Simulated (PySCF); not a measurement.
# CHBrCl− (SMILES Cl[CH-]Br) at 6 levels

We compute a comparison of 6 runs (M06-2X/STO-3G, SVWN5/STO-3G, wB97X-V/STO-3G, MP2/STO-3G, CCSDT/STO-3G, CISD/STO-3G) of CHBrCl−. 

Program for the calculation: PySCF 2.14.0.

8 further runs of the same task are left out: 8 set aside as unsound or not needed.

## 1. The molecule

CHBrCl−: 4 atoms, total charge -1, spin state singlet. As SMILES, `Cl[CH-]Br`. The C2–Br3 distance was set to 3.038 Å, away from the relaxed value. At this shape a bond of the SMILES string is far longer than usual.

Bond lengths: Cl1–C2 1.837 Å, C2–H4 1.116 Å. Angles: Cl1–C2–H4 101.3°. A long bond or contact: C2–Br3 3.038 Å.

## 2. The energy at M06-2X/STO-3G (run 1)

job.py

```python
from pyscf import gto, dft

mol = gto.M(
    atom=[
    ('Cl', (-1.812734, 0.978902, -1.128483)),
    ('C', (0.007206, 0.741892, -1.197303)),
    ('Br', (0.722340, -1.324760, 0.911050)),
    ('H', (0.368036, 1.670672, -0.693673)),
],
    verbose=3,
    charge=-1,
    basis='sto-3g',
    max_memory=1860,
)

ks = dft.RKS(mol)
ks.xc = 'm06-2x'
ks.conv_tol = 1e-10
ks.grids.level = 5
ks.kernel()
if not ks.converged:
    ks = ks.newton().run(ks.mo_coeff, ks.mo_occ)

energy = ks.e_tot
print('E = %.10f Eh' % energy)
```

On the command line:

```bash
$ OMP_NUM_THREADS=1 python job.py
```

Log:

```text
converged SCF energy = -3039.24447097742
E = -3039.2444709774 Eh
```

Wall time 6.9 s (1 thread of Arm Neoverse V1, shared host); peak memory 0.26 GiB.

## 3. A single-point energy at SVWN5/STO-3G (run 2)

calc.py

```python
from pyscf import gto, dft

system = gto.M(
    atom='''
Cl    -3.425571     1.849857    -2.132524
C      0.013617     1.401973    -2.262575
Br     1.365025    -2.503434     1.721635
H      0.695487     3.157113    -1.310852
''',
    basis='sto-3g',
    verbose=3,
    charge=-1,
    unit='bohr',
    max_memory=1860,
)

ks = dft.RKS(system, xc='svwn')
ks.grids.level = 5
ks.conv_tol = 1e-10
ks.kernel()
if not ks.converged:
    ks = ks.newton().run(ks.mo_coeff, ks.mo_occ)

etot = ks.e_tot
print(f'total energy: {etot:.8f} hartree')
```

On the command line:

```bash
$ OMP_NUM_THREADS=1 python calc.py
```

Log:

```text
converged SCF energy = -3033.53788570928
total energy: -3033.53788571 hartree
```

It took 4.8 s on 1 thread of Arm Neoverse V1, shared host; peak memory 0.16 GiB.

## 4. A single-point energy at wB97X-V/STO-3G (run 3)

job.py

```python
from pyscf import gto, dft

mol = gto.M(
    atom='Cl -1.812734 0.978902 -1.128483; C 0.007206 0.741892 -1.197303; Br 0.722340 -1.324760 0.911050; H 0.368036 1.670672 -0.693673',
    spin=0,
    basis='sto-3g',
    max_memory=1860,
    verbose=4,
    charge=-1,
)

mf = dft.RKS(mol, xc='wb97x-v')
mf.nlcgrids.level = 1
mf.grids.level = 5
mf.conv_tol = 1e-10
mf.kernel()
if not mf.converged:
    mf = mf.newton().run(mf.mo_coeff, mf.mo_occ)

energy = mf.e_tot
print('E(%s) = %.9f' % ('WB97X-V', energy))
```

On the command line:

```bash
$ OMP_NUM_THREADS=1 python job.py
```

Log:

```text
PySCF version 2.14.0

[INPUT] num. atoms = 4
[INPUT] num. electrons = 60
[INPUT] charge = -1
[INPUT] spin (= nelec alpha-beta = 2S) = 0
[INPUT] symmetry False subgroup None
[INPUT] Mole.unit = angstrom
[INPUT] Symbol           X                Y                Z      unit          X                Y                Z       unit  Magmom
[INPUT]  1 Cl    -1.812734000000   0.978902000000  -1.128483000000 AA   -3.425570796687   1.849856682789  -2.132523806228 Bohr   0.0
[INPUT]  2 C      0.007206000000   0.741892000000  -1.197303000000 AA    0.013617366454   1.401972694006  -2.262574758120 Bohr   0.0
[INPUT]  3 Br     0.722340000000  -1.324760000000   0.911050000000 AA    1.365024768818  -2.503433580779   1.721634985785 Bohr   0.0
[INPUT]  4 H      0.368036000000   1.670672000000  -0.693673000000 AA    0.695487243980   3.157112523979  -1.310851990005 Bohr   0.0

nuclear repulsion = 157.078823611577
number of shells = 17
number of NR pGTOs = 99
number of NR cGTOs = 33
basis = sto-3g
ecp = {}

[... 68 lines left out ...]
converged SCF energy = -3038.97548407391
E(WB97X-V) = -3038.975484074
```

Wall time 26 s (1 thread of Arm Neoverse V1, shared host); peak memory 0.25 GiB.

Runs 4 to 5 aren't shown in full; the table further down has their settings and results.

## 5. A single-point energy at CISD/STO-3G (run 6)

mol.xyz

```xyz
4
CHBrCl
Cl    -1.812734     0.978902    -1.128483
C      0.007206     0.741892    -1.197303
Br     0.722340    -1.324760     0.911050
H      0.368036     1.670672    -0.693673
```

calc.py

```python
from pyscf import gto, ci

system = gto.M(
    atom='mol.xyz',
    verbose=3,
    charge=-1,
    basis='sto-3g',
    max_memory=1860,
)

mf = system.RHF()
mf.conv_tol = 1e-10
mf.kernel()
if not mf.converged:
    mf = mf.newton().run(mf.mo_coeff, mf.mo_occ)

cisd = ci.CISD(mf, frozen=15)
cisd.kernel()
e_tot = cisd.e_tot
print(f'total energy: {e_tot:.8f} hartree')
```

On the command line:

```bash
$ OMP_NUM_THREADS=1 python calc.py
```

Log:

```text
converged SCF energy = -3036.97312065901
E(RCISD) = -3037.048614978467  E_corr = -0.07549431945176743
total energy: -3037.04861498 hartree
```

It took 0.89 s on 1 thread of Arm Neoverse V1, shared host; peak memory 0.12 GiB.

## 6. Overview of the runs

```tsv
run	level	nlc grid	integration grid	energy (Eh)	HOMO energy (eV)	LUMO energy (eV)	HOMO–LUMO gap (eV)	wall time
1	M06-2X/STO-3G	–	5	-3039.244471	2.02	6.89	4.87	6.9 s
2	SVWN5/STO-3G	–	5	-3033.537886	4.32	5.48	1.15	4.8 s
3	wB97X-V/STO-3G	1	5	-3038.975484	0.97	8.09	7.12	26 s
4	MP2/STO-3G	–	–	-3037.030277	1.17	9.84	8.68	0.85 s
5	CCSDT/STO-3G	–	–	-3037.055521	1.17	9.84	8.68	4.5 s
6	CISD/STO-3G	–	–	-3037.048615	1.17	9.84	8.68	0.89 s
```

## 7. What came out

| quantity | value |
| --- | --- |
| run 6: total energy | -3037.04861 Eh |
| run 6: HOMO energy (Hartree–Fock orbitals) | 1.17 eV |
| run 6: LUMO energy (Hartree–Fock orbitals) | 9.84 eV |
| run 6: HOMO–LUMO gap (to an unbound level, set by the basis) | 8.68 eV |
| run 6: correlation energy (15 core orbitals frozen) | -75.5 mEh |

**Reading.** Over runs 1, 2, 3 the HOMO–LUMO gap runs from 1.15 eV (SVWN5/STO-3G) to 7.12 eV (wB97X-V/STO-3G). The empty levels of an anion lie above zero and hang on the basis. Totals of different functionals can't be ranked against each other. In runs 1, 2, 3, 4, 5, 6 the HOMO lies above zero, so the outermost electron may be held by the basis alone. In runs 1, 2, 3, 4, 5, 6 the basis is minimal, so the values are rough. All runs together took 44 s, the longest 26 s.
